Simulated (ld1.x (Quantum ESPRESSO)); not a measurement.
**Pseudopotential generation for neodymium: PAW, PBEsol**

Do these settings give a usable potential? It is generated, then checked for transferability, scattering, ghosts and hardness.

Program: ld1.x (Quantum ESPRESSO) 7.5. Reference atom: PBEsol, scalar-relativistic, spherical and spin-unpolarised. All values are calculated.

### 1 The design

Typed settings, in words:

```json
{
  "element": "neodymium (Nd, Z = 60)",
  "type": "PAW",
  "frozen core": "[Xe]",
  "valence charge": "6",
  "reference configuration": "4f3 5d0 6s0 6p0 (charge +3)",
  "partial waves": "6s (bound, empty): rcut 2.35, rcutus 3.25 bohr; 6s channel at -1.05 Ry: rcut 2.35, rcutus 3.25 bohr; 6p (bound, empty): rcut 2.05, rcutus 2.20 bohr; 6p channel at -0.85 Ry: rcut 2.05, rcutus 2.20 bohr; 5d (bound, empty): rcut 3.05, rcutus 3.45 bohr; 5d channel at 0.15 Ry: rcut 3.05, rcutus 3.45 bohr; 4f (bound): rcut 1.05, rcutus 1.25 bohr; 4f channel at 0.05 Ry: rcut 1.05, rcutus 1.25 bohr",
  "local potential": "all-electron potential smoothed inside 2.15 bohr (lloc = -1)",
  "core correction": "Bessel-smoothed model core, default radius (core density twice the valence density)",
  "augmentation charge": "BG, radius 0.85 bohr"
}
```

An earlier all-electron run gives the scale for the radii.

All-electron outer shells of the reference configuration (PBEsol, scalar-relativistic, ld1.x):

| shell | level (eV) | outermost node (bohr) | outermost maximum (bohr) |
| --- | --- | --- | --- |
| 5s | -67.49 | 0.72 | 1.31 |
| 5p | -48.08 | 0.77 | 1.46 |
| 4f | -30.83 | – | 0.65 |
| 5d | -24.08 | 0.87 | 1.93 |
| 6s | -21.16 | 1.69 | 3.06 |
| 6p | -16.32 | 1.94 | 3.60 |

### 2 Generating the potential

Input file Nd.in:

```
 &input
   title='Nd', zed=60., rel=1, dft='PBESOL', iswitch=3,
   config='[Xe] 4f3 5d0 6s0 6p0',
   nld=4, rlderiv=3.75, eminld=-4.0, emaxld=5.0, deld=0.02
 /
 &inputp
   pseudotype=3, lpaw=.true., tm=.true., lloc=-1, rcloc=2.15,
   nlcc=.true., new_core_ps=.true.,
   which_augfun='BG', rmatch_augfun=0.85,
   file_pseudopw='Nd.UPF', file_wfcaegen='ae.wfc', file_wfcncgen='nc.wfc', file_beta='beta', file_chi='chi', file_wfcusgen='us.wfc'
 /
8
6S  1  0   0.00   0.00  2.35  3.25  0.0
6S  1  0   0.00  -1.05  2.35  3.25  0.0
6P  2  1   0.00   0.00  2.05  2.20  0.0
6P  2  1   0.00  -0.85  2.05  2.20  0.0
5D  3  2   0.00   0.00  3.05  3.45  0.0
5D  3  2   0.00   0.15  3.05  3.45  0.0
4F  4  3   3.00   0.00  1.05  1.25  0.0
4F  4  3   0.00   0.05  1.05  1.25  0.0
 &test
   configts(1)='4f3 5d0 6s0 6p0'
 /
```

Command:

```sh
$ ld1.x < Nd.in > Nd.out
```

What the program wrote to Nd.out (without the banner and most projector matrices):

```text
     Program LD1 v.7.5
     --------------------------- All-electron run ----------------------------

     Nd
     scalar relativistic calculation

     atomic number is 60.00
     dft =PBESOL   lsd =0 sic =0 latt =0  beta=0.20 tr2=1.0E-14
     Exchange-correlation= PBESOL
                           (   1   4  10   8   0   0   0)
     mesh =1257 r(mesh) = 100.04854 a.u. xmin = -7.00 dx = 0.01250
     1 Ry =  13.60569312 eV, c = 137.03599908

     n l     nl                  e(Ry)          e(Ha)          e(eV)
     1 0     1S 1( 2.00)     -3190.9253     -1595.4626    -43414.7498
     2 0     2S 1( 2.00)      -518.0326      -259.0163     -7048.1925
     2 1     2P 1( 6.00)      -463.3747      -231.6873     -6304.5333
     3 0     3S 1( 2.00)      -114.1971       -57.0986     -1553.7310
     3 1     3P 1( 6.00)       -96.9630       -48.4815     -1319.2483
     4 0     4S 1( 2.00)       -24.5083       -12.2542      -333.4526
     4 1     4P 1( 6.00)       -18.8517        -9.4259      -256.4909
     3 2     3D 1(10.00)       -73.0413       -36.5207      -993.7780
     5 0     5S 1( 2.00)        -4.9607        -2.4803       -67.4931
     5 1     5P 1( 6.00)        -3.5335        -1.7667       -48.0755
     4 2     4D 1(10.00)       -10.8089        -5.4045      -147.0629
     4 3     4F 1( 3.00)        -2.2662        -1.1331       -30.8333
     5 2     5D 1( 0.00)        -1.7697        -0.8849       -24.0785
     6 0     6S 1( 0.00)        -1.5553        -0.7776       -21.1609
     6 1     6P 1( 0.00)        -1.1994        -0.5997       -16.3192

     final scf error:  8.9E-15 reached in  25 iterations

     Etot =  -19238.074418 Ry,   -9619.037209 Ha, -261747.336810 eV

     Ekin =   20475.518771 Ry,   10237.759385 Ha,  278583.624929 eV
     Encl =  -46606.928088 Ry,  -23303.464044 Ha, -634119.560974 eV
     Eh   =    7328.635055 Ry,    3664.317527 Ha,   99711.159565 eV
     Exc  =    -435.300155 Ry,    -217.650078 Ha,   -5922.560330 eV

     normalization and overlap integrals

     s(1S/1S) =  1.000000  <r> =   0.0236  <r2> =    0.0008  r(max) =   0.0151
     s(2S/2S) =  1.000000  <r> =   0.1010  <r2> =    0.0120  r(max) =   0.0857
     s(2P/2P) =  1.000000  <r> =   0.0888  <r2> =    0.0096  r(max) =   0.0693
     s(3S/3S) =  1.000000  <r> =   0.2665  <r2> =    0.0811  r(max) =   0.2449
     s(3P/3P) =  1.000000  <r> =   0.2646  <r2> =    0.0811  r(max) =   0.2389
     s(4S/4S) =  1.000000  <r> =   0.6065  <r2> =    0.4150  r(max) =   0.5659
     s(4P/4P) =  1.000000  <r> =   0.6418  <r2> =    0.4683  r(max) =   0.5875
     s(3D/3D) =  1.000000  <r> =   0.2418  <r2> =    0.0688  r(max) =   0.1956
     s(5S/5S) =  1.000000  <r> =   1.4349  <r2> =    2.3081  r(max) =   1.3076
     s(5P/5P) =  1.000000  <r> =   1.6430  <r2> =    3.0414  r(max) =   1.4632
     s(4D/4D) =  1.000000  <r> =   0.7034  <r2> =    0.5737  r(max) =   0.6176
     s(4F/4F) =  1.000000  <r> =   0.9721  <r2> =    1.2130  r(max) =   0.6493
     s(5D/5D) =  1.000000  <r> =   2.2579  <r2> =    5.8241  r(max) =   1.9264
     s(6S/6S) =  1.000000  <r> =   3.2745  <r2> =   11.9245  r(max) =   3.0592
     s(6P/6P) =  1.000000  <r> =   3.8329  <r2> =   16.3643  r(max) =   3.5990

     ------------------------ End of All-electron run ------------------------

     --------------------- Generating PAW atomic setup --------------------

      Generating local potential from pseudized AE potential:
      Matching radius rcloc =   2.1500

      Local pseudo, rcloc= 2.129 Estimated cut-off energy=     5.14 Ry

      Computing core charge for nlcc:

       r > 5.86 : true rho core
      Core charge pseudized with two Bessel functions
      Integrated core pseudo-charge :   0.01
      Wfc-us  6S rcutus= 3.257  Estimated cut-off energy=     4.35 Ry
      Wfc-us  6S rcutus= 3.257  Estimated cut-off energy=     5.17 Ry
      Wfc-us  6P rcutus= 2.183  Estimated cut-off energy=    30.38 Ry
      Wfc-us  6P rcutus= 2.183  Estimated cut-off energy=    31.26 Ry
      Wfc-us  5D rcutus= 3.423  Estimated cut-off energy=    10.31 Ry
      Wfc-us  5D rcutus= 3.423  Estimated cut-off energy=     9.27 Ry
      Wfc-us  4F rcutus= 1.259  Estimated cut-off energy=    99.34 Ry
      Wfc-us  4F rcutus= 1.259  Estimated cut-off energy=   142.20 Ry

     Required augmentation: BG   radius:    0.850000
     Message from routine us2paw:
     WARNING: using Bloechl style augmentation functions is not a good idea, as analytical overlap are not implemented in pwscf: use BESSEL or GAUSS instead.
     Message from routine us2paw:
     WARNING: using Bloechl style augmentation functions is not a good idea, as analytical overlap are not implemented in pwscf: use BESSEL or GAUSS instead.
     Message from routine us2paw:
     WARNING: using Bloechl style augmentation functions is not a good idea, as analytical overlap are not implemented in pwscf: use BESSEL or GAUSS instead.
     Message from routine us2paw:
     WARNING: using Bloechl style augmentation functions is not a good idea, as analytical overlap are not implemented in pwscf: use BESSEL or GAUSS instead.
     [... 1 repeated line left out ...]
     WARNING: using Bloechl style augmentation functions is not a good idea, as analytical overlap are not implemented in pwscf: use BESSEL or GAUSS instead.
     [... 1 repeated line left out ...]
     WARNING: using Bloechl style augmentation functions is not a good idea, as analytical overlap are not implemented in pwscf: use BESSEL or GAUSS instead.
     [... 1 repeated line left out ...]
     WARNING: using Bloechl style augmentation functions is not a good idea, as analytical overlap are not implemented in pwscf: use BESSEL or GAUSS instead.
     [... 1 repeated line left out ...]
     WARNING: using Bloechl style augmentation functions is not a good idea, as analytical overlap are not implemented in pwscf: use BESSEL or GAUSS instead.
     [... 1 repeated line left out ...]
     WARNING: using Bloechl style augmentation functions is not a good idea, as analytical overlap are not implemented in pwscf: use BESSEL or GAUSS instead.
     [... 1 repeated line left out ...]
     WARNING: using Bloechl style augmentation functions is not a good idea, as analytical overlap are not implemented in pwscf: use BESSEL or GAUSS instead.
     [... 1 repeated line left out ...]
     WARNING: using Bloechl style augmentation functions is not a good idea, as analytical overlap are not implemented in pwscf: use BESSEL or GAUSS instead.
     [... 1 repeated line left out ...]
     WARNING: using Bloechl style augmentation functions is not a good idea, as analytical overlap are not implemented in pwscf: use BESSEL or GAUSS instead.
     [... 1 repeated line left out ...]
     WARNING: using Bloechl style augmentation functions is not a good idea, as analytical overlap are not implemented in pwscf: use BESSEL or GAUSS instead.
     [... 1 repeated line left out ...]
     WARNING: using Bloechl style augmentation functions is not a good idea, as analytical overlap are not implemented in pwscf: use BESSEL or GAUSS instead.
     [... 1 repeated line left out ...]
     WARNING: using Bloechl style augmentation functions is not a good idea, as analytical overlap are not implemented in pwscf: use BESSEL or GAUSS instead.
     [... 1 repeated line left out ...]
     WARNING: using Bloechl style augmentation functions is not a good idea, as analytical overlap are not implemented in pwscf: use BESSEL or GAUSS instead.
     [... 1 repeated line left out ...]
     WARNING: using Bloechl style augmentation functions is not a good idea, as analytical overlap are not implemented in pwscf: use BESSEL or GAUSS instead.
     [... 1 repeated line left out ...]
     WARNING: using Bloechl style augmentation functions is not a good idea, as analytical overlap are not implemented in pwscf: use BESSEL or GAUSS instead.
     [... 1 repeated line left out ...]
     WARNING: using Bloechl style augmentation functions is not a good idea, as analytical overlap are not implemented in pwscf: use BESSEL or GAUSS instead.
     [... 1 repeated line left out ...]
     WARNING: using Bloechl style augmentation functions is not a good idea, as analytical overlap are not implemented in pwscf: use BESSEL or GAUSS instead.
     [... 1 repeated line left out ...]
     WARNING: using Bloechl style augmentation functions is not a good idea, as analytical overlap are not implemented in pwscf: use BESSEL or GAUSS instead.
     [... 1 repeated line left out ...]
     WARNING: using Bloechl style augmentation functions is not a good idea, as analytical overlap are not implemented in pwscf: use BESSEL or GAUSS instead.
     [... 1 repeated line left out ...]
     WARNING: using Bloechl style augmentation functions is not a good idea, as analytical overlap are not implemented in pwscf: use BESSEL or GAUSS instead.
     [... 1 repeated line left out ...]
     WARNING: using Bloechl style augmentation functions is not a good idea, as analytical overlap are not implemented in pwscf: use BESSEL or GAUSS instead.
     [... 1 repeated line left out ...]
     WARNING: using Bloechl style augmentation functions is not a good idea, as analytical overlap are not implemented in pwscf: use BESSEL or GAUSS instead.
     [... 1 repeated line left out ...]
     WARNING: using Bloechl style augmentation functions is not a good idea, as analytical overlap are not implemented in pwscf: use BESSEL or GAUSS instead.
     [... 1 repeated line left out ...]
     WARNING: using Bloechl style augmentation functions is not a good idea, as analytical overlap are not implemented in pwscf: use BESSEL or GAUSS instead.
     [... 1 repeated line left out ...]
     WARNING: using Bloechl style augmentation functions is not a good idea, as analytical overlap are not implemented in pwscf: use BESSEL or GAUSS instead.
     [... 1 repeated line left out ...]
     WARNING: using Bloechl style augmentation functions is not a good idea, as analytical overlap are not implemented in pwscf: use BESSEL or GAUSS instead.
     [... 1 repeated line left out ...]
     WARNING: using Bloechl style augmentation functions is not a good idea, as analytical overlap are not implemented in pwscf: use BESSEL or GAUSS instead.
     Gaussians generated with zeta:    46.761462

     Estimated PAW energy = -441.426763 Ryd

     The PAW screened D coefficients
     1.28665     1.04295     0.00000     0.00000     0.00000     0.00000
     0.00000     0.00000
     1.04295     0.84649     0.00000     0.00000     0.00000     0.00000
     0.00000     0.00000
     0.00000     0.00000     0.53893     0.97782     0.00000     0.00000
     0.00000     0.00000
     0.00000     0.00000     0.97782     1.76870     0.00000     0.00000
     0.00000     0.00000
     0.00000     0.00000     0.00000     0.00000    -0.49768    -0.34972
     0.00000     0.00000
     0.00000     0.00000     0.00000     0.00000    -0.34972     0.10831
     0.00000     0.00000
     0.00000     0.00000     0.00000     0.00000     0.00000     0.00000
    -6.03755    -3.41196
     0.00000     0.00000     0.00000     0.00000     0.00000     0.00000
    -3.41196    -2.25468

     The PAW descreened D coefficients (US)
    -1.10541    -0.98848     0.00000     0.00000     0.00000     0.00000
     0.00000     0.00000
    -0.98848    -0.85526     0.00000     0.00000     0.00000     0.00000
     0.00000     0.00000
     0.00000     0.00000    -1.18486    -2.27224     0.00000     0.00000
     0.00000     0.00000
     0.00000     0.00000    -2.27224    -4.33646     0.00000     0.00000
     0.00000     0.00000
     0.00000     0.00000     0.00000     0.00000     5.81306     4.90268
     0.00000     0.00000
     0.00000     0.00000     0.00000     0.00000     4.90268     2.46566
     0.00000     0.00000
     0.00000     0.00000     0.00000     0.00000     0.00000     0.00000
     2.71752     1.82799
     0.00000     0.00000     0.00000     0.00000     0.00000     0.00000
     1.82799     1.82107

     ------------------- End of pseudopotential generation -------------------

     [... the all-electron block is printed once more ...]


     Computing logarithmic derivative in   3.76002

       Warning: n=2, l=1 expected 0 nodes, found 1
       Setting wfc to zero for this iteration
       (This warning will only be printed once per wavefunction)

       Zero norm: self consistency problem; state:  4 (l=  1, j=0.0)
     Computing logarithmic derivative in   3.76002
     Computing the partial wave expansion
     R is outside the sphere for l=    0 j= 0.00
     R is outside the sphere for l=    0 j= 0.00
     R is outside the sphere for l=    1 j= 0.00
     R is outside the sphere for l=    1 j= 0.00
     R is outside the sphere for l=    2 j= 0.00
     R is outside the sphere for l=    2 j= 0.00
     R is outside the sphere for l=    3 j= 0.00
     R is outside the sphere for l=    3 j= 0.00

     ---------------------- Testing the pseudopotential ----------------------

     Nd
     scalar relativistic calculation

     atomic number is 60.00   valence charge is  6.00
     dft = SLA  PW   PSX  PSC   lsd =0 sic =0 latt =0  beta=0.20 tr2=1.0E-14
     mesh =1257 r(mesh) = 100.04854 xmin = -7.00 dx = 0.01250

     n l     nl             e AE (Ry)        e PS (Ry)    De AE-PS (Ry)
     4 3     4F   1( 3.00)       -2.26620       -2.26621        0.00000
     3 2     5D   1( 0.00)       -1.76973       -1.76975        0.00001
     1 0     6S   1( 0.00)       -1.55530       -1.55537        0.00007
     2 1     6P   1( 0.00)       -1.19944       -1.19944        0.00000

     eps = 2.9E-15  iter =  3

     Etot =  -19238.074418 Ry,   -9619.037209 Ha, -261747.336810 eV
     Etotps =  -441.426765 Ry,    -220.713382 Ha,   -6005.917100 eV

     Ekin =      92.998653 Ry,      46.499327 Ha,    1265.311135 eV
     Encl =    -107.726963 Ry,     -53.863482 Ha,   -1465.700000 eV
     Ehrt =       8.601534 Ry,       4.300767 Ha,     117.029835 eV
     Ecxc =    -435.299989 Ry,    -217.649995 Ha,   -5922.558069 eV
     (Ecc =      -0.001075 Ry,      -0.000537 Ha,      -0.014620 eV)

     ---------------------- End of pseudopotential test ----------------------
```

Wall time 2.9 s (1 thread of Neoverse-V1, shared host). This counts the later configuration tests of the new file too.

Partial waves on a coarse radial grid (AE all-electron, PS pseudo):

```csv
r (bohr),6s AE,6s PS,6p AE,6p PS
0.173,-0.1466,0.0317,-0.1332,-0.0323
0.345,0.1005,0.0642,0.0773,-0.1193
0.518,0.2200,0.0988,0.2035,-0.2371
0.690,0.0077,0.1359,0.0660,-0.3522
0.862,-0.2306,0.1763,-0.1328,-0.4357
1.035,-0.3557,0.2202,-0.2772,-0.4688
1.208,-0.3554,0.2673,-0.3369,-0.4462
1.380,-0.2651,0.3168,-0.3217,-0.3764
1.553,-0.1233,0.3684,-0.2520,-0.2738
1.725,0.0365,0.4202,-0.1494,-0.1551
1.898,0.1936,0.4714,-0.0303,-0.0308
2.070,0.3329,0.5198,0.0910,0.0910
2.242,0.4484,0.5639,0.2063,0.2063
2.415,0.5382,0.6023,0.3104,0.3104
2.588,0.6020,0.6329,0.3996,0.3996
2.760,0.6423,0.6544,0.4723,0.4723
2.932,0.6626,0.6658,0.5289,0.5289
3.105,0.6660,0.6663,0.5705,0.5705
3.278,0.6555,0.6555,0.5977,0.5977
3.450,0.6342,0.6342,0.6118,0.6118
3.623,0.6046,0.6046,0.6146,0.6146
3.795,0.5692,0.5692,0.6078,0.6078
3.968,0.5300,0.5300,0.5931,0.5931
4.140,0.4889,0.4889,0.5722,0.5722
4.312,0.4473,0.4473,0.5466,0.5466
4.485,0.4061,0.4061,0.5176,0.5176
```

[end of part 1 of 2]
